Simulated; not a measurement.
# BaZnF2: from a guess to a relaxed structure, part 4 of 4

Aim: relax a trial structure of BaZnF2 and see where it ends.

DFT PBE, scalar-relativistic, plane waves, PAW. Earlier steps stand in the parts before.

## 6. A further run, with the input changed

input.yaml

```yaml
crystal:
  lattice:
    - [3.5119929564, -3.5117306752, 0.0]
    - [3.5119929564, 3.5117306752, 0.0]
    - [0.0, 0.0, 8.3318138216]
  atoms:
    - { symbol: Ba, position: [0.5, 0.5, 0.5] }
    - { symbol: Zn, position: [0.5, 0.5, 0.0] }
    - { symbol: F, position: [0.0, 0.5, 0.5] }
    - { symbol: F, position: [0.5, 0.0, 0.5] }
basis:
  ecutwfc: 420
kpoints:
  mp_grid: { grid: [6, 6, 4] }
hamiltonian:
  xc: pbe
  pseudopotentials: { kind: nc }
scf:
  occupations: { method: gaussian, width: 0.02 }
  max_iter: 60
output:
  forces: true
  eigenvalues: true
  stress: true
magnetization:
  spin_polarized: true
  spin_orbit: true
```

On the command line:

```bash
$ dft run input.yaml --threads 1 --pin off --max-ram 2560MiB --backend cpu --events-out ev --progress --plain --runs-dir out
```

Log:

```text
Error: 2 input errors — fix all and re-run
  1. inconsistent input (magnetization.spin_orbit, magnetization.noncollinear): true requires noncollinear: true — spin–orbit coupling acts on 2-spinor wavefunctions; set both flags
  2. inconsistent input (magnetization.spin_orbit, hamiltonian.pseudopotentials.kind): true requires a fully-relativistic hamiltonian.pseudopotentials.kind (nc_fr or paw_fr), or kind: all_electron without datasets and paw, which then solves Dirac's equation on LAPW. paw_fr resolves this project's PAW files (source: dft) by j as it reads them
```

It took 0.02 s on 1 thread of Arm Neoverse V1, shared host; peak memory 0.031 GiB.

## 7. Why it ended so

Nothing was computed: the input was turned down at the start. The line that matters: «2 input errors — fix all and re-run 1. inconsistent input (magnetization.spin_orbit, magnetization.noncollinear): true requires noncollinear: true — spin–orbit coupling acts on 2-spinor wavefunctions; set both flags»

Look at the input: magnetization.spin_orbit is true. Spin-orbit coupling needs two-component spinors and fully relativistic potentials, and the input doesn't provide both.

Fix: delete magnetization.spin_orbit (the default then holds).

## 8. Relaxation repeated from the relaxed cell

input.yaml

```yaml
crystal:
  lattice:
    - [3.5119929564, -3.5117306752, 0.0]
    - [3.5119929564, 3.5117306752, 0.0]
    - [0.0, 0.0, 8.3318138216]
  atoms:
    - { symbol: Ba, position: [0.5, 0.5, 0.5] }
    - { symbol: Zn, position: [0.5, 0.5, 0.0] }
    - { symbol: F, position: [0.0, 0.5, 0.5] }
    - { symbol: F, position: [0.5, 0.0, 0.5] }
basis:
  ecutwfc: 420
kpoints:
  mp_grid: { grid: [6, 6, 4] }
hamiltonian:
  xc: pbe
scf:
  occupations: { method: gaussian, width: 0.02 }
output:
  forces: true
  stress: true
  eigenvalues: true
  write_density: true
  write_potential: true
  elf: true
  volumetric_format: npy
relax:
  adjacent_minimum: "off"
  f_tol: 0.01
  max_steps: 80
  cell: { stress_tol: 0.05 }
```

On the command line:

```bash
$ dft run input.yaml --threads 1 --pin off --max-ram 2560MiB --backend cpu --events-out ev --progress --plain --runs-dir out
```

Log, shortened:

```text
Warning: RAYON_NUM_THREADS=1 ignored (pool sized by the plan → 1); use --threads N
[...]
Pseudopotentials: kind: paw
Pseudopotential: Ba, paw, valence charge 10, recommended cutoff 420 eV (normal), Ba.paw
Pseudopotential: Zn, paw, valence charge 12, recommended cutoff 420 eV (normal), Zn.paw
Pseudopotential: F, paw, valence charge 7, recommended cutoff 420 eV (normal), F.paw
Functional definition: PBE
[...]
Crystal: 4 atoms, lattice volume = 205.515 Å³
Basis set: ecut = 420 eV, 4023 PW (Γ), exchange–correlation on 72×72×120 points (8 copies of the dense FFT grid, shifted against one another)
[...]
WARN: The input density's exchange-correlation potential varies sharply where the density is thin. Do not read a vacuum level from v_tot or v_xc, or from such a field of the output density. On a cell that repeats whose density bears no net charge and no dipole along the vacuum's axis use [...]
  P = ⅓ Tr σ = 0.0068 GPa (0.068 kbar)
--- Band table (eV; the first three rows and the last of 39) ---
[... band rows left out ...]
[...]
--- Relaxed structure (1 steps of the walk, 1 accepted, 1 SCFs on fresh bases) ---
  F+E_penalty+E_count = -10889.06289301 eV   max|allowed force component| = 1.735e-29 eV/Å   (the final SCF, on the basis selected at the relaxed cell)
  cell:  # Å, volume = 205.5154 Å³
    - [3.5119929564, -3.5117306752, 0.0]
    - [3.5119929564, 3.5117306752, 0.0]
    - [0.0, 0.0, 8.3318138216]
  atoms:
    - { symbol: Ba, position: [0.5, 0.5, 0.5] }
    - { symbol: Zn, position: [0.5, 0.5, 0.0] }
    - { symbol: F, position: [0.0, 0.5, 0.5] }
    - { symbol: F, position: [0.5, 0.0, 0.5] }
```

It took 24 s on 1 thread of Arm Neoverse V1, shared host; peak memory 0.51 GiB.

Step by step:

```csv
step,energy from step 1 (eV/cell),largest force component (eV/Å),pressure (GPa),volume (Å³)
1,0.0000,0.0000,0.01,205.52
2,0.0000,0.0000,0.01,205.52
```

Step 1 is the start. Step 2 repeats the geometry before it on a plane-wave basis chosen anew for that cell, so its energy need not be comparable with the rows above.

|  | before | after | change |
| --- | --- | --- | --- |
| a (Å) | 4.967 | 4.967 | 0.0 % |
| b (Å) | 4.967 | 4.967 | 0.0 % |
| c (Å) | 8.332 | 8.332 | 0.0 % |
| volume (Å³/atom) | 51.38 | 51.38 | 0.0 % |
| shortest distance (Å) | 2.483 | 2.483 | 0.0 % |
| space group (0.01 Å) | P4/mmm | P4/mmm | same |

Density in a lattice plane of the grid's cell (edges 4.97 and 8.33 Å, at 0.500 of the third edge), which holds Ba and Zn and F.

Values in e/Å³, 12 rows by 8 columns:
```
 0.00  0.01  0.07  0.42  1.30  0.42  0.07  0.01
 0.00  0.01  0.02  0.06  0.09  0.06  0.02  0.01
 0.00  0.00  0.01  0.01  0.02  0.01  0.01  0.00
 0.04  0.03  0.02  0.09  0.15  0.09  0.02  0.03
 1.31  0.38  0.17  0.93  1.33  0.93  0.17  0.38
13.36  1.88  0.39  1.31  0.28  1.31  0.39  1.88
 1.31  0.38  0.17  0.93  1.33  0.93  0.17  0.38
 0.04  0.03  0.02  0.09  0.15  0.09  0.02  0.03
 0.00  0.00  0.01  0.01  0.02  0.01  0.01  0.00
 0.00  0.01  0.02  0.06  0.09  0.06  0.02  0.01
 0.00  0.01  0.07  0.42  1.30  0.42  0.07  0.01
 0.03  0.00  0.14  2.18 36.84  2.18  0.14  0.00
```
Columns run along the first of these edges and rows up along the second, over one cell in 8 and 12 even steps from the bottom left corner. Atoms in the plane (fractional): Ba at (0.50, 0.50), Zn at (0.50, 0.00), F at (0.00, 0.50).

ELF in the same plane.

Values, 12 rows by 8 columns:
```
0.00 0.32 0.47 0.26 0.17 0.26 0.47 0.32
0.00 0.06 0.50 0.52 0.47 0.52 0.50 0.06
0.01 0.00 0.01 0.02 0.02 0.02 0.01 0.00
0.30 0.13 0.03 0.41 0.62 0.41 0.03 0.13
0.77 0.59 0.17 0.87 0.78 0.87 0.17 0.59
0.44 0.80 0.26 0.70 0.01 0.70 0.26 0.80
0.77 0.59 0.17 0.87 0.78 0.87 0.17 0.59
0.30 0.13 0.03 0.41 0.62 0.41 0.03 0.13
0.01 0.00 0.01 0.02 0.02 0.02 0.01 0.00
0.00 0.06 0.50 0.52 0.47 0.52 0.50 0.06
0.00 0.32 0.47 0.26 0.17 0.26 0.47 0.32
0.02 0.37 0.36 0.12 0.14 0.12 0.36 0.37
```
Columns run along the first of these edges and rows up along the second, over one cell in 8 and 12 even steps from the bottom left corner. Atoms in the plane (fractional): Ba at (0.50, 0.50), Zn at (0.50, 0.00), F at (0.00, 0.50).

Both are smooth fields of the valence electrons: close to the nuclei they are not physical.

Outside the cores ELF peaks at 0.82 in the shell around F, 0.6 Å from F; 0.59 between the atoms, 1.8 Å from Zn; 0.51 beside Zn, off the lines to its neighbours, 1.7 Å from Zn.

## 9. Changed: dispersion d3bjatm, occupations.method tetrahedron, n_extra_bands 8, width left out

input.yaml, as its differences from that of step 8:

```diff
@@ -16,16 +16,9 @@
   xc: pbe
+  dispersion: d3bjatm
 scf:
-  occupations: { method: gaussian, width: 0.02 }
+  occupations: { method: tetrahedron }
+  n_extra_bands: 8
 output:
   forces: true
+  eigenvalues: true
   stress: true
-  eigenvalues: true
-  write_density: true
-  write_potential: true
-  elf: true
-  volumetric_format: npy
-relax:
-  adjacent_minimum: "off"
-  f_tol: 0.01
-  max_steps: 80
-  cell: { stress_tol: 0.05 }
```

On the command line:

```bash
$ dft run input.yaml --threads 1 --pin off --max-ram 2560MiB --backend cpu --events-out ev --progress --plain --runs-dir out
```

Log, shortened:

```text
Warning: output.forces, output.stress, relax.cell or npt_langevin: where a Kohn–Sham band that disperses or a degenerate level is filled in part under the method tetrahedron, the forces or the stress that this run publishes need not agree with its energy (scf.occupations.method in the [...]
Warning: RAYON_NUM_THREADS=1 ignored (pool sized by the plan → 1); use --threads N
scf.n_extra_bands = 8 over 18 filled bands (N_el = 36.0): the run solves 26 bands
[...]
Pseudopotentials: kind: paw
Pseudopotential: Ba, paw, valence charge 10, recommended cutoff 420 eV (normal), Ba.paw
[...]
Free energy (F): -10889.362199 eV
[...]
E sigma→0 (E₀):  -10889.362199 eV
Fermi energy:    -2.007207 eV
[...]
--- Forces (eV/Å), atoms counted from 1 ---
  atom   1  Ba     0.00000000     0.00000000     0.00000000
  atom   2  Zn    -0.00000000     0.00000000     0.00000000
  atom   3  F      0.00000000     0.00000000     0.00000000
  atom   4  F      0.00000000     0.00000000     0.00000000
[...]
--- Stress (GPa, compression-positive) ---
       -0.284959       0.000000       0.000000
        0.000000      -0.284550       0.000000
        0.000000       0.000000      -0.238235
  P = ⅓ Tr σ = -0.2692 GPa (-2.692 kbar)
--- Band table (eV; the first three rows and the last of 39) ---
[... band rows left out ...]
[...]
```

Wall time 11 s (1 thread of Arm Neoverse V1, shared host); peak memory 0.49 GiB.

| run | ending | energy change | pressure (GPa) | gap (eV) | force (eV/Å) | cycles | time |
| --- | --- | --- | --- | --- | --- | --- | --- |
| step 8 | converged | 0 | 0.0 | 3.35 | 0.00 | - | 24 s |
| variant | converged | -74.8 meV/atom (σ→0) (offset of the dispersion model) | -0.3 | 3.35 | 0.00 | 7 | 11 s |

Changing the dispersion term, smearing and band count moves the energy by -74.8 meV/atom (σ→0 values).

## 10. What came out

The summary covers parts 1 to 4. Changes of volume or cell count from the first structure of part 1.

| quantity | value |
| --- | --- |
| symmetry at the end (tolerance 0.02 Å) | space group P4/mmm (No. 123) |
| conventional cell | a = 4.967 Å, b = 4.967 Å, c = 8.332 Å, α = 90.00°, β = 90.00°, γ = 90.00° |
| volume | 51.38 Å³/atom |
| energy over the elements (uncorrected; H, N, O, F and Cl as molecules) | -2.33 eV/atom |
| gap on the mesh | 3.35 eV |

**Reading.** The symmetry goes from space group Cmmm (No. 65) to space group P4/mmm (No. 123), and the volume per atom grows by 156.4 % from the first guess. It lies below the elements, which doesn't yet make it stable: competing phases were not computed in this session. No finished test with a distortion of lower symmetry is shown, so the end may be a saddle point. Other magnetic orders were not searched.
